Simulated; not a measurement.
**B2H5NSi: vertical energies of changing the electron count, by script**

What does it cost to change the electron count of B2H5NSi? A script is to give vertical energies of changing the electron count; the system is B2H5NSi. SMILES: NB1B[SiH2]1.

All numbers are computed with an electronic-structure code, driven from Python. Level of theory: Hartree-Fock/def2-SVPD.

### Step 1. Starting point

Bond lengths: N1–B2 1.462 Å, B2–B3 1.755 Å, B2–Si4 1.845 Å, B3–Si4 1.772 Å, N1–H5 1.071 Å, N1–H6 1.100 Å, B3–H7 1.237 Å, Si4–H8 1.482 Å, Si4–H9 1.522 Å. Angles (14 of 15 angles, heavy atoms first): N1–B2–B3 147.3°, N1–B2–Si4 152.6°, B3–B2–Si4 58.9°, B2–B3–Si4 63.1°, B2–Si4–B3 58.0°, B2–N1–H5 109.9°, B2–N1–H6 108.3°, B2–B3–H7 149.2°, Si4–B3–H7 147.7°, B2–Si4–H8 113.9°, B2–Si4–H9 116.4°, B3–Si4–H8 113.5°, B3–Si4–H9 116.3°, H5–N1–H6 103.2°.

The script holds or builds the structure itself.

### Step 2. The script

The input, ip.py:

```python
"""Removing and adding an electron on B2H5NSi at fixed geometry."""

import dft as az
from ase import Atoms

BASIS = "def2-SVPD"
XC = "hf"


def total_energy(molecule, charge=0, unpaired=0):
    calc = molecule.calculation().basis(gaussian=BASIS).functional(XC)
    if charge:
        calc = calc.charge(charge)
    if unpaired:
        calc = calc.spin("collinear", total=unpaired)
    return calc.run(threads=1).report["free_energy_ev"]


def main() -> None:
    atoms = Atoms(["N", "B", "B", "Si", "H", "H", "H", "H", "H"], positions=[
        [-0.4852, 1.5307, -1.0791],
        [0.0493, 0.471, -0.226],
        [1.4156, -0.5548, 0.1755],
        [-0.1432, -0.97, 0.9092],
        [-0.9281, 1.1041, -1.9558],
        [-1.3409, 1.9908, -0.5632],
        [2.616, -0.8232, 0.0492],
        [-0.7955, -2.1448, 0.2843],
        [-0.2994, -0.65, 2.3889],
    ])
    geometry = az.Crystal.molecule_from_ase(atoms)

    # delta-SCF style differences, no relaxation
    parent = total_energy(geometry, 0, 0)
    cation = total_energy(geometry, 1, 1)
    print(f"E(N)   = {parent:.5f} eV")
    print(f"E(N-1) = {cation:.5f} eV  (1 unpaired)")
    print(f"vertical ionisation energy {cation - parent:.3f} eV")
    anion = total_energy(geometry, -1, 1)
    print(f"E(N+1) = {anion:.5f} eV  (1 unpaired)")
    print(f"vertical electron affinity {parent - anion:.3f} eV" + ("" if anion < parent else " (unbound in this basis)"))
    print(f"fundamental gap IP - EA = {cation + anion - 2 * parent:.3f} eV")


if __name__ == "__main__":
    main()
```

### Step 3. The calls as engine input

The engine receives this input (first run):

```yaml
crystal:
  periodic: [false, false, false]
  atoms:
    - { symbol: "N", position_ang: [-0.4852, 1.5307, -1.0791] }
    - { symbol: B, position_ang: [0.0493, 0.471, -0.226] }
    - { symbol: B, position_ang: [1.4156, -0.5548, 0.1755] }
    - { symbol: Si, position_ang: [-0.1432, -0.97, 0.9092] }
    - { symbol: H, position_ang: [-0.9281, 1.1041, -1.9558] }
    - { symbol: H, position_ang: [-1.3409, 1.9908, -0.5632] }
    - { symbol: H, position_ang: [2.616, -0.8232, 0.0492] }
    - { symbol: H, position_ang: [-0.7955, -2.1448, 0.2843] }
    - { symbol: H, position_ang: [-0.2994, -0.65, 2.3889] }
basis:
  gaussian:
    orbitals: def2-SVPD
hamiltonian:
  xc: hf
```

### Step 4. Launch

Started as:

```sh
$ python ip.py
```

Log:

```text
E(N)   = -10757.42461 eV
E(N-1) = -10750.45968 eV  (1 unpaired)
vertical ionisation energy 6.965 eV
E(N+1) = -10758.44356 eV  (1 unpaired)
vertical electron affinity 1.019 eV
fundamental gap IP - EA = 5.946 eV
```

Wall time 23 s (1 thread of Arm Neoverse V1, shared host); peak memory 0.45 GiB.

### Step 5. Inputs of later runs

The engine's inputs for the other runs:

Run 2, against run 1:

```diff
@@ -17,0 +18,4 @@
+magnetization:
+  spin_polarized: true
+  initial_magnetization: 1.0
+total_charge: 1.0
```

Run 3, against run 1:

```diff
@@ -17,0 +18,4 @@
+magnetization:
+  spin_polarized: true
+  initial_magnetization: 1.0
+total_charge: -1.0
```

### Step 6. What each run gave

One row for each of the 3 runs:

```csv
run,system,unpaired or total moment,energy (eV),<S²>,SCF cycles,CPU time (s)
1,B2H5NSi,not set,-10757.4246,0.00,15,1.7
2,"B2H5NSi, charge +1",1,-10750.4597,0.89,204,13
3,"B2H5NSi, charge -1",1,-10758.4436,0.76,90,7.6
```

Totals carry meaning only in balanced differences at one level of theory.

### Step 7. What came out

```
                  quantity     value
vertical ionisation energy  6.965 eV
vertical electron affinity  1.019 eV
             runs compared         3
```

The ionisation energy is a difference of two total energies at the neutral geometry. The anion lies below the neutral molecule at this geometry. At this unrelaxed geometry removing an electron costs 6.96 eV and adding one releases 1.02 eV. Notes:
- The geometry is a force-field or estimated start, not a minimum of this method, and the basis set is short of its limit. All parts are taken at fixed geometry, without zero-point energy. At an unrelaxed start these energies can be a whole eV from those at the minimum, and a small affinity can change sign.
